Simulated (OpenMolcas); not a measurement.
# FNO-MP2/def2-TZVP (Cholesky decomposition, electric field 0.005 a.u., field axis z, virtual fraction 0.8) run of CHBrF− (SMILES F[CH-]Br)

What is the energy change on altering one bond length of CHBrF− at FNO-MP2/def2-TZVP (Cholesky decomposition, electric field 0.005 a.u., field axis z, virtual fraction 0.8)? 

The calculation is run with OpenMolcas 26.06.

### Step 1. The structure to begin with

CHBrF− has 4 atoms, charge -1, and is taken as a singlet. SMILES: `F[CH-]Br`. Geometry: relaxed at GFN2-xTB.

Bond lengths: F1–C2 1.430 Å, C2–Br3 2.064 Å, C2–H4 1.125 Å. Angles: F1–C2–Br3 104.4°, F1–C2–H4 101.8°, Br3–C2–H4 99.7°.

### Step 2. A single-point energy at FNO-MP2/def2-TZVP (Cholesky decomposition, electric field 0.005 a.u., field axis z, virtual fraction 0.8)

Contents of mol.input:

```
>>> EXPORT MOLCAS_PRINT=2

&GATEWAY
 Coord
 4
 bohr
 F     -0.55786605    -1.90403135     1.62969981
 C      0.62763474    -0.66146084    -0.45746490
 Br    -2.03549960     1.90127235    -1.70188735
 H      1.96571201     0.66420094     0.52965244
 Basis=def2-TZVP
 Group=NoSym

&SEWARD
 Medium

&FFPT
 Dipole
 Z -0.005

&SCF
 Charge=-1
 PrOrbitals=1 1

&MBPT2
 FNOMP2=0.8
 DoMP2
 Frozen=11
```

Launch:

```bash
$ export MOLCAS_MEM=1860
$ pymolcas mol.input > mol.log
```

Log:

```text
--- Start Module: gateway ---

                                              &GATEWAY

                       available to each process: 1.9 GB of memory, 1 thread

++    Symmetry information:
      ---------------------

                    Character Table for C1

                             E
                    a        1  x, y, xy, Rz, z, xz, Ry, yz, Rx, I
--

++    Basis set information:
      ----------------------

      Basis set label: F.DEF2-TZVP.........

      Electronic valence basis set:
      ------------------
      Associated Effective Charge   9.000000 au
      Associated Actual Charge      9.000000 au
      Nuclear Model: Point charge

      Shell  nPrim  nBasis  Cartesian Spherical Contaminant
         s      11       5        X
         p       6       3        X
         d       2       2                 X
         f       1       1                 X

[... 161 lines left out ...]
      Nuclear repulsion energy =  146.18412134
[... 46 lines left out ...]
                                   SCF        iterations: Energy and convergence statistics
[... 27 lines left out ...]
 *                                             SCF/KS-DFT Program, Final results                                             *
[... 68 lines left out ...]
      Dipole Moment (debye):
[... 35 lines left out ...]
      Nuclear repulsion energy =  146.18412134
[... 59 lines left out ...]
-------------------------------------------------------
 End FNO-MP2 section
-------------------------------------------------------

       SCF energy                           =    -2710.3018471198 a.u.
       Second-order correlation energy      =       -0.6838876397 a.u.
       ( Opposite-Spin contribution         =       -0.4929577742 )
       ( Same-Spin contribution             =       -0.1884457329 )
       ( Truncation error estimate          =       -0.0024841326 )

       Total energy                         =    -2710.9857347595 a.u.

       Reference weight ( Cref**2 )         =        0.84468

::    Total MBPT2 energy                            -2710.9857347595

       Zeroth-order energy (E0)             =    -1488.8869507521 a.u.

       Shanks-type energy S1(E)             =    -2710.9861178925 a.u.

--- Stop Module: mbpt2 /rc=_RC_ALL_IS_WELL_ ---

.##################.
.# Happy landing! #.
.##################.

    Timing: Wall=11.33 User=10.62 System=0.71
```

Run time: 12 s. Hardware: 1 thread of Arm Neoverse V2, shared host.

### Step 3. The distorted shape, same level

Contents of mol.inp:

```
&gateway
  coord
  4
  bohr
  F     -1.15064290    -2.52534496     2.67333130
  C      0.62763474    -0.66146084    -0.45746490
  Br    -2.03549960     1.90127235    -1.70188735
  H      1.96571201     0.66420094     0.52965244
  basis
  def2-TZVP
  group
  NoSym

&seward
  medium

&ffpt
  dipole
  Z -0.005

&scf
  charge
  -1
  prorbitals
  1 1

&mbpt2
  fnomp2
  0.8
  domp2
  frozen
  11
```

Launch:

```bash
$ export MOLCAS_MEM=1860
$ pymolcas mol.inp > mol.log
```

Log:

```text
--- Start Module: gateway ---

                                              &GATEWAY

                       available to each process: 1.9 GB of memory, 1 thread

++    Symmetry information:
      ---------------------

                    Character Table for C1

                             E
                    a        1  x, y, xy, Rz, z, xz, Ry, yz, Rx, I
--

++    Basis set information:
      ----------------------

      Basis set label: F.DEF2-TZVP.........

      Electronic valence basis set:
      ------------------
      Associated Effective Charge   9.000000 au
      Associated Actual Charge      9.000000 au
      Nuclear Model: Point charge

      Shell  nPrim  nBasis  Cartesian Spherical Contaminant
         s      11       5        X
         p       6       3        X
         d       2       2                 X
         f       1       1                 X

[... 155 lines left out ...]
      Nuclear repulsion energy =  129.27592215
[... 46 lines left out ...]
                                   SCF        iterations: Energy and convergence statistics
[... 29 lines left out ...]
 *                                             SCF/KS-DFT Program, Final results                                             *
[... 64 lines left out ...]
      Dipole Moment (debye):
[... 35 lines left out ...]
      Nuclear repulsion energy =  129.27592215
[... 59 lines left out ...]
-------------------------------------------------------
 End FNO-MP2 section
-------------------------------------------------------

       SCF energy                           =    -2710.2253102422 a.u.
       Second-order correlation energy      =       -0.6845081973 a.u.
       ( Opposite-Spin contribution         =       -0.4962270024 )
       ( Same-Spin contribution             =       -0.1856325997 )
       ( Truncation error estimate          =       -0.0026485953 )

       Total energy                         =    -2710.9098184396 a.u.

       Reference weight ( Cref**2 )         =        0.83557

::    Total MBPT2 energy                            -2710.9098184396

       Zeroth-order energy (E0)             =    -1506.3920671572 a.u.

       Shanks-type energy S1(E)             =    -2710.9102078772 a.u.

--- Stop Module: mbpt2 /rc=_RC_ALL_IS_WELL_ ---

.##################.
.# Happy landing! #.
.##################.

    Timing: Wall=11.90 User=11.16 System=0.72
```

Run time: 12 s. Hardware: 1 thread of Arm Neoverse V2, shared host.

### Step 4. Outcome

Level: FNO-MP2/def2-TZVP (Cholesky decomposition, electric field 0.005 a.u., field axis z, virtual fraction 0.8), 11 core orbitals frozen.

| quantity | value |
| --- | --- |
| first shape: total energy | -2710.98573 Eh |
| first shape: HOMO–LUMO gap (Hartree–Fock orbitals) | 12.03 eV |
| first shape: correlation energy (11 core orbitals frozen) | -683.9 mEh |
| distorted shape: total energy | -2710.90982 Eh |
| distorted shape: HOMO–LUMO gap (Hartree–Fock orbitals) | 11.81 eV |
| distorted shape: correlation energy (11 core orbitals frozen) | -684.5 mEh |
| energy change with the F1–C2 bond stretched from 1.430 to 2.146 Å | 2.066 eV |

With the F1–C2 bond stretched from 1.430 to 2.146 Å the energy rises by 2.07 eV (48 kcal/mol). The first shape isn't relaxed at this level, so the change isn't measured from a minimum. Mulliken charges (distorted shape) of the mean-field density run from -0.76 on F1 to +0.10 on H4.
